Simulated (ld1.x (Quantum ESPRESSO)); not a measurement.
# Pseudopotential generation for Mn: TM, LDA (PZ), part 2 of 2

Do these settings give a usable potential? It is generated, then checked for transferability, scattering, ghosts and hardness.

ld1.x (Quantum ESPRESSO) 7.5; LDA (PZ), scalar-relativistic. Earlier steps stand in the parts before.

### 3 Configuration tests

Input file Mn.test.in:

```
 &input
   title='Mn', zed=25., rel=1, dft='PZ', iswitch=2,
   config='[Ar] 3d5 4s2 4p0'
 /
 &test
   file_pseudo='Mn.UPF', nconf=10,
   configts(1)='3s2 3p6 3d5 4s2 4p0',
   configts(2)='3s2 3p6 3d5 4s1 4p0',
   configts(3)='3s2 3p6 3d5 4s0 4p0',
   configts(4)='3s2 3p6 3d4 4s0 4p0',
   configts(5)='3s2 3p6 3d5 4s0 4p2',
   configts(6)='3s2 3p6 3d6 4s0 4p0',
   configts(7)='3s2 3p6 3d3 4s0 4p0',
   configts(8)='3s1 3p6 3d5 4s2 4p0',
   configts(9)='3s2 3p6 3d5 4s2 4p0', lsdts(9)=1,
   configts(10)='3s2 3p6 3d5 4s1 4p0', lsdts(10)=1
 /
```

Run with:

```
$ ld1.x < Mn.test.in > Mn.test.out
```

Mn.test.out, the pseudopotential blocks, each with the warnings that came before it:

```text
     ---------------------- Testing the pseudopotential ----------------------

     Mn
     scalar relativistic calculation

     atomic number is 25.00   valence charge is 15.00
     dft =PZ   lsd =0 sic =0 latt =0  beta=0.20 tr2=1.0E-14
     mesh =1187 r(mesh) = 100.09544 xmin = -7.00 dx = 0.01250

     n l     nl             e AE (Ry)        e PS (Ry)    De AE-PS (Ry)
     1 0     3S   1( 2.00)       -6.27706       -6.27707        0.00001
     2 1     3P   1( 6.00)       -4.00465       -4.00473        0.00008
     3 2     3D   1( 5.00)       -0.51502       -0.51497       -0.00005
     2 0     4S   1( 2.00)       -0.38878       -0.41704        0.02827  !
     3 1     4P   1( 0.00)       -0.10838       -0.11178        0.00340

     eps = 7.1E-15  iter = 19

     Etot =   -2312.275944 Ry,   -1156.137972 Ha,  -31460.116915 eV
     Etotps =  -221.504231 Ry,    -110.752116 Ha,   -3013.718596 eV

     Ekin =     107.653383 Ry,      53.826691 Ha,    1464.698891 eV
     Encl =    -428.645634 Ry,    -214.322817 Ha,   -5832.020955 eV
     Ehrt =     175.769680 Ry,      87.884840 Ha,    2391.468321 eV
     Ecxc =     -36.755317 Ry,     -18.377659 Ha,    -500.081569 eV
     (Ecc =     -11.606532 Ry,      -5.803266 Ha,    -157.914910 eV)
     Epseu=     -39.526342 Ry,     -19.763171 Ha,    -537.783283 eV

     ---------------------- End of pseudopotential test ----------------------

     ---------------------- Testing the pseudopotential ----------------------

     Mn
     [...]
     n l     nl             e AE (Ry)        e PS (Ry)    De AE-PS (Ry)
     1 0     3S   1( 2.00)       -6.88732       -6.92146        0.03414  !
     2 1     3P   1( 6.00)       -4.61552       -4.64899        0.03346  !
     3 2     3D   1( 5.00)       -1.11813       -1.15090        0.03276  !
     2 0     4S   1( 1.00)       -0.89453       -0.96403        0.06950  !
     3 1     4P   1( 0.00)       -0.54353       -0.58432        0.04079  !

     eps = 7.4E-15  iter = 23

     Etot =   -2311.639903 Ry,   -1155.819951 Ha,  -31451.463127 eV
     Etotps =  -220.820330 Ry,    -110.410165 Ha,   -3004.413644 eV
     dEtot_ae =       0.636042 Ry
     dEtot_ps =       0.683901 Ry,   Delta E=      -0.047860 Ry

     [...]
     ---------------------- End of pseudopotential test ----------------------

     ---------------------- Testing the pseudopotential ----------------------

     Mn
     [...]
     n l     nl             e AE (Ry)        e PS (Ry)    De AE-PS (Ry)
     1 0     3S   1( 2.00)       -7.59302       -7.66906        0.07605  !
     2 1     3P   1( 6.00)       -5.32127       -5.39516        0.07390  !
     3 2     3D   1( 5.00)       -1.80947       -1.88327        0.07380  !
     2 0     4S   1( 0.00)       -1.43943       -1.57864        0.13921  !
     3 1     4P   1( 0.00)       -1.02222       -1.13609        0.11387  !

     eps = 5.3E-15  iter = 14

     Etot =   -2310.472970 Ry,   -1155.236485 Ha,  -31435.586200 eV
     Etotps =  -219.553747 Ry,    -109.776874 Ha,   -2987.180908 eV
     dEtot_ae =       1.802974 Ry
     dEtot_ps =       1.950484 Ry,   Delta E=      -0.147510 Ry

     [...]
     ---------------------- End of pseudopotential test ----------------------

     ---------------------- Testing the pseudopotential ----------------------

     Mn
     [...]
     n l     nl             e AE (Ry)        e PS (Ry)    De AE-PS (Ry)
     1 0     3S   1( 2.00)       -8.92287       -9.00280        0.07994  !
     2 1     3P   1( 6.00)       -6.63237       -6.70869        0.07632  !
     3 2     3D   1( 4.00)       -3.04926       -3.12651        0.07725  !
     2 0     4S   1( 0.00)       -2.21752       -2.41061        0.19309  !
     3 1     4P   1( 0.00)       -1.71369       -1.86830        0.15462  !

     eps = 4.1E-15  iter = 12

     Etot =   -2308.061385 Ry,   -1154.030693 Ha,  -31402.774920 eV
     Etotps =  -217.065937 Ry,    -108.532968 Ha,   -2953.332520 eV
     dEtot_ae =       4.214559 Ry
     dEtot_ps =       4.438295 Ry,   Delta E=      -0.223736 Ry

     [...]
     ---------------------- End of pseudopotential test ----------------------

     ---------------------- Testing the pseudopotential ----------------------

     Mn
     [...]
     n l     nl             e AE (Ry)        e PS (Ry)    De AE-PS (Ry)
     1 0     3S   1( 2.00)       -6.49996       -6.51790        0.01794  !
     2 1     3P   1( 6.00)       -4.22763       -4.24422        0.01659  !
     3 2     3D   1( 5.00)       -0.72824       -0.74355        0.01531  !
     2 0     4S   1( 0.00)       -0.52166       -0.56132        0.03966  !
     3 1     4P   1( 2.00)       -0.20824       -0.21124        0.00300

     eps = 7.6E-15  iter = 18

     Etot =   -2311.681970 Ry,   -1155.840985 Ha,  -31452.035486 eV
     Etotps =  -220.847369 Ry,    -110.423684 Ha,   -3004.781525 eV
     dEtot_ae =       0.593974 Ry
     dEtot_ps =       0.656863 Ry,   Delta E=      -0.062889 Ry

     [...]
     ---------------------- End of pseudopotential test ----------------------

     ---------------------- Testing the pseudopotential ----------------------

     Mn
     [...]
     n l     nl             e AE (Ry)        e PS (Ry)    De AE-PS (Ry)
     1 0     3S   1( 2.00)       -6.51097       -6.57365        0.06267  !
     2 1     3P   1( 6.00)       -4.25093       -4.31194        0.06101  !
     3 2     3D   1( 6.00)       -0.80893       -0.86830        0.05937  !
     2 0     4S   1( 0.00)       -0.78047       -0.86889        0.08842  !
     3 1     4P   1( 0.00)       -0.45889       -0.52581        0.06692  !

     eps = 8.4E-15  iter = 14

     Etot =   -2311.759690 Ry,   -1155.879845 Ha,  -31453.092916 eV
     Etotps =  -220.908309 Ry,    -110.454154 Ha,   -3005.610655 eV
     dEtot_ae =       0.516254 Ry
     dEtot_ps =       0.595923 Ry,   Delta E=      -0.079668 Ry

     [...]
     ---------------------- End of pseudopotential test ----------------------

     ---------------------- Testing the pseudopotential ----------------------

     Mn
     [...]
     n l     nl             e AE (Ry)        e PS (Ry)    De AE-PS (Ry)
     1 0     3S   1( 2.00)      -10.44030      -10.52119        0.08089  !
     2 1     3P   1( 6.00)       -8.12688       -8.20063        0.07376  !
     3 2     3D   1( 3.00)       -4.48357       -4.55780        0.07423  !
     2 0     4S   1( 0.00)       -3.09608       -3.35069        0.25461  !
     3 1     4P   1( 0.00)       -2.51484       -2.70766        0.19282  !

     eps = 4.2E-15  iter =  9

     Etot =   -2304.309988 Ry,   -1152.154994 Ha,  -31351.734552 eV
     Etotps =  -213.238234 Ry,    -106.619117 Ha,   -2901.253970 eV
     dEtot_ae =       7.965957 Ry
     dEtot_ps =       8.265998 Ry,   Delta E=      -0.300041 Ry

     [...]
     ---------------------- End of pseudopotential test ----------------------

     ---------------------- Testing the pseudopotential ----------------------

     Mn
     [...]
     n l     nl             e AE (Ry)        e PS (Ry)    De AE-PS (Ry)
     1 0     3S   1( 1.00)       -7.44784       -7.44521       -0.00263
     2 1     3P   1( 6.00)       -5.15703       -5.15042       -0.00662  !
     3 2     3D   1( 5.00)       -1.58450       -1.58384       -0.00066
     2 0     4S   1( 2.00)       -1.02395       -1.08461        0.06067  !
     3 1     4P   1( 0.00)       -0.63098       -0.65480        0.02382  !

     eps = 5.5E-15  iter = 18

     Etot =   -2305.436732 Ry,   -1152.718366 Ha,  -31367.064689 eV
     Etotps =  -214.664006 Ry,    -107.332003 Ha,   -2920.652592 eV
     dEtot_ae =       6.839212 Ry
     dEtot_ps =       6.840225 Ry,   Delta E=      -0.001013 Ry

     [...]
     ---------------------- End of pseudopotential test ----------------------

     BEWARE! Errors in PS-KS equations
     ---------------------- Testing the pseudopotential ----------------------

     Mn
     [...]
     n l     nl             e AE (Ry)        e PS (Ry)    De AE-PS (Ry)
     1 0     3S   1( 1.00)       -6.37858       -6.37766       -0.00092
     2 1     3P   1( 3.00)       -4.10465       -4.10780        0.00315
     3 2     3D   1( 5.00)       -0.60666       -0.60365       -0.00301
     2 0     4S   1( 1.00)       -0.41688       -0.44260        0.02571  !
     3 1     4P   1( 0.00)       -0.12129       -0.12275        0.00145
     1 0     3S   2( 1.00)       -6.02734       -6.01731       -0.01002  !
     2 1     3P   2( 3.00)       -3.76223       -3.74962       -0.01261  !
     3 2     3D   2( 0.00)       -0.31114       -0.30969       -0.00145
     2 0     4S   2( 1.00)       -0.34425       -0.37345        0.02920  !
     3 1     4P   2( 0.00)       -0.09306       -0.09721        0.00415

     eps = 9.6E-15  iter = 18

     Etot =   -2312.647418 Ry,   -1156.323709 Ha,  -31465.171075 eV
     Etotps =  -221.875769 Ry,    -110.937885 Ha,   -3018.773628 eV
     dEtot_ae =      -0.371474 Ry
     dEtot_ps =      -0.371538 Ry,   Delta E=       0.000064 Ry

     [...]
     ---------------------- End of pseudopotential test ----------------------

     BEWARE! Errors in PS-KS equations
     ---------------------- Testing the pseudopotential ----------------------

     Mn
     [...]
     n l     nl             e AE (Ry)        e PS (Ry)    De AE-PS (Ry)
     1 0     3S   1( 1.00)       -6.98880       -7.02067        0.03187  !
     2 1     3P   1( 3.00)       -4.71539       -4.75068        0.03529  !
     3 2     3D   1( 5.00)       -1.21337       -1.24143        0.02806  !
     2 0     4S   1( 1.00)       -0.94459       -1.00406        0.05947  !
     3 1     4P   1( 0.00)       -0.57863       -0.61066        0.03204  !
     1 0     3S   2( 1.00)       -6.62700       -6.64812        0.02111  !
     2 1     3P   2( 3.00)       -4.36030       -4.37885        0.01855  !
     3 2     3D   2( 0.00)       -0.87997       -0.91791        0.03794  !
     2 0     4S   2( 0.00)       -0.75046       -0.87466        0.12420  !
     3 1     4P   2( 0.00)       -0.43585       -0.52938        0.09353  !

     eps = 7.5E-15  iter = 16

     Etot =   -2312.088860 Ry,   -1156.044430 Ha,  -31457.571498 eV
     Etotps =  -221.256532 Ry,    -110.628266 Ha,   -3010.348474 eV
     dEtot_ae =       0.187085 Ry
     dEtot_ps =       0.247699 Ry,   Delta E=      -0.060615 Ry

     [...]
     ---------------------- End of pseudopotential test ----------------------
```

2 tests gave no usable energy difference.

The tests as a table, with energies relative to 3s2 3p6 3d5 4s2 4p0.

| valence configuration | charge | ΔE all-electron (eV) | error AE − PS (meV) |
| --- | --- | --- | --- |
| 3s2 3p6 3d5 4s1 4p0 | +1 | 8.654 | -651 |
| 3s2 3p6 3d5 4s0 4p0 | +2 | 24.531 | -2007 |
| 3s2 3p6 3d4 4s0 4p0 | +3 | 57.342 | -3044 |
| 3s2 3p6 3d5 4s0 4p2 | 0 | 8.081 | -856 |
| 3s2 3p6 3d6 4s0 4p0 | +1 | 7.024 | -1084 |
| 3s2 3p6 3d3 4s0 4p0 | +4 | 108.382 | -4082 |
| 3s1 3p6 3d5 4s2 4p0 | +1 | 93.052 | -14 |

### 4 Scattering by logarithmic derivatives

Taken from the files of the generation run. The phase is arctan(r·u′/u) with u = r·R, unwrapped, with energies in Ry. A pole is an energy at which the radial function vanishes at the test radius. The pseudo phase is shifted by a multiple of π to meet the all-electron one at the reference energy. Levels narrower than the energy grid can be missing from the poles. The last column is the largest difference on the grid between −1 and +1 Ry.

| channel | radius (bohr) | reference (Ry) | poles AE | poles PS | window around the reference with phases within 0.05 rad (Ry) | largest difference near zero (rad) |
| --- | --- | --- | --- | --- | --- | --- |
| s | 1.30 | -6.28 | -4.26 | -4.33 | below 0.7 | 0.053 |
| p | 1.30 | -4.00 | -1.70 | -1.76 | below 4.0 | 0.015 |
| d | 1.30 | -0.52 | 2.03 | 1.96 | the whole range | 0.005 |

Phases (rad) along the scan:

| E (Ry) | s AE | s PS | d AE | d PS |
| --- | --- | --- | --- | --- |
| -8.00 | 0.554 | 0.534 | 1.283 | 1.281 |
| -7.52 | 0.068 | 0.048 | 1.272 | 1.270 |
| -7.04 | -0.571 | -0.579 | 1.260 | 1.257 |
| -6.56 | -1.016 | -1.016 | 1.246 | 1.243 |
| -6.08 | -1.254 | -1.254 | 1.230 | 1.227 |
| -5.60 | -1.389 | -1.391 | 1.211 | 1.207 |
| -5.12 | -1.475 | -1.478 | 1.188 | 1.184 |
| -4.64 | -1.535 | -1.540 | 1.160 | 1.156 |
| -4.16 | -1.580 | -1.586 | 1.125 | 1.121 |
| -3.68 | -1.615 | -1.623 | 1.080 | 1.075 |
| -3.20 | -1.644 | -1.654 | 1.020 | 1.014 |
| -2.72 | -1.669 | -1.682 | 0.932 | 0.927 |
| -2.24 | -1.691 | -1.707 | 0.799 | 0.793 |
| -1.76 | -1.712 | -1.730 | 0.576 | 0.570 |
| -1.28 | -1.731 | -1.754 | 0.189 | 0.184 |
| -0.80 | -1.750 | -1.777 | -0.372 | -0.373 |
| -0.32 | -1.769 | -1.801 | -0.862 | -0.862 |
| 0.16 | -1.788 | -1.827 | -1.159 | -1.160 |
| 0.64 | -1.807 | -1.855 | -1.332 | -1.335 |
| 1.12 | -1.827 | -1.886 | -1.442 | -1.447 |
| 1.60 | -1.849 | -1.922 | -1.518 | -1.525 |
| 2.08 | -1.873 | -1.964 | -1.576 | -1.585 |
| 2.56 | -1.899 | -2.015 | -1.622 | -1.632 |
| 3.04 | -1.928 | -2.079 | -1.661 | -1.673 |
| 3.52 | -1.961 | -2.162 | -1.696 | -1.710 |
| 4.00 | -2.000 | -2.273 | -1.728 | -1.745 |
| 4.48 | -2.045 | -2.425 | -1.759 | -1.780 |
| 4.96 | -2.100 | -2.638 | -1.790 | -1.815 |

### 5 Plane-wave convergence, by spherical Bessel functions

A separate test, outside the generator: the pseudo-atom's Hamiltonian at the reference potential is diagonalised in spherical Bessel functions j_l(qr) that vanish at 20 bohr, with q² up to the cutoff.

All-electron valence levels (Ry): 3p -4.0046, 4p -0.1084, 3d -0.5150, 3s -6.2771, 4s -0.3888. The lowest levels of each channel (Ry) by cutoff; the last column sums, over occupied levels, occupation times the distance from the level at 400 Ry. A positive value at high cutoff is not a bound level.

| cutoff (Ry) | p #1 | p #2 | d #1 | s #1 | s #2 | f #1 | Σ f·Δε (mRy) |
| --- | --- | --- | --- | --- | --- | --- | --- |
| 8 | -1.6947 | -0.0255 | 0.0551 | -5.7690 | -0.3322 | 0.1114 | 17896.7 |
| 21 | -3.4415 | -0.0829 | 0.0506 | -6.1297 | -0.4100 | 0.1114 | 6516.1 |
| 50 | -3.9942 | -0.1108 | 0.0074 | -6.2648 | -0.4153 | 0.1114 | 2702.6 |
| 90 | -4.0003 | -0.1114 | -0.2019 | -6.2731 | -0.4168 | 0.1114 | 1600.3 |
| 180 | -4.0046 | -0.1118 | -0.5078 | -6.2770 | -0.4170 | 0.1114 | 36.9 |
| 200 | -4.0047 | -0.1118 | -0.5132 | -6.2771 | -0.4170 | 0.1114 | 9.4 |
| 260 | -4.0047 | -0.1118 | -0.5148 | -6.2771 | -0.4170 | 0.1114 | 0.9 |
| 350 | -4.0047 | -0.1118 | -0.5149 | -6.2771 | -0.4170 | 0.1114 | 0.1 |
| 400 | -4.0047 | -0.1118 | -0.5150 | -6.2771 | -0.4170 | 0.1114 | 0.0 |

The sum stays within 10 mRy from 200 Ry and within 1 mRy from 260 Ry. The sum leaves out empty levels, which can need more. Ghost test: no level below the all-electron spectrum of its channel (p, d, s, f tested).

### 6 What came out

The summary covers parts 1 to 2.

| quantity | value |
| --- | --- |
| cutoffs for 10 and 1 mRy, occupied levels | 200 Ry and 260 Ry |
| bound ghosts | none found |
| largest miss of a reference level | 385 meV (4s) |
| largest test error (AE − PS) | -4082 meV, for 3s2 3p6 3d3 4s0 4p0 (2 tests unsolved) |
| largest phase difference near zero energy, channels read | 0.053 rad |

**Reading.** Already in the reference configuration the 4s level is off by 385 meV; it has no partial wave or projector of its own. By total energies transferability is poor: the largest error is 4082 meV on 108.4 eV, for 3s2 3p6 3d3 4s0 4p0. That test lies far up in energy; among those under 40 eV, nearer to bonding, the largest error is 2007 meV. Of the tests 2 gave no usable energy difference, which is a warning in itself. It counts as very hard, with 200 Ry needed at the looser tolerance. The slowest occupied level is 3d: taken alone it needs 230 Ry to come within 1 mRy, against 120 Ry for 3s. It is free of bound ghosts as far as tested. Near zero energy the largest phase difference among the channels read is 0.05 rad, in the s channel. All of this concerns the isolated atom, not yet a solid.

Run time: the calculation behind this took 2 s (wall time) on one thread (processor not recorded).
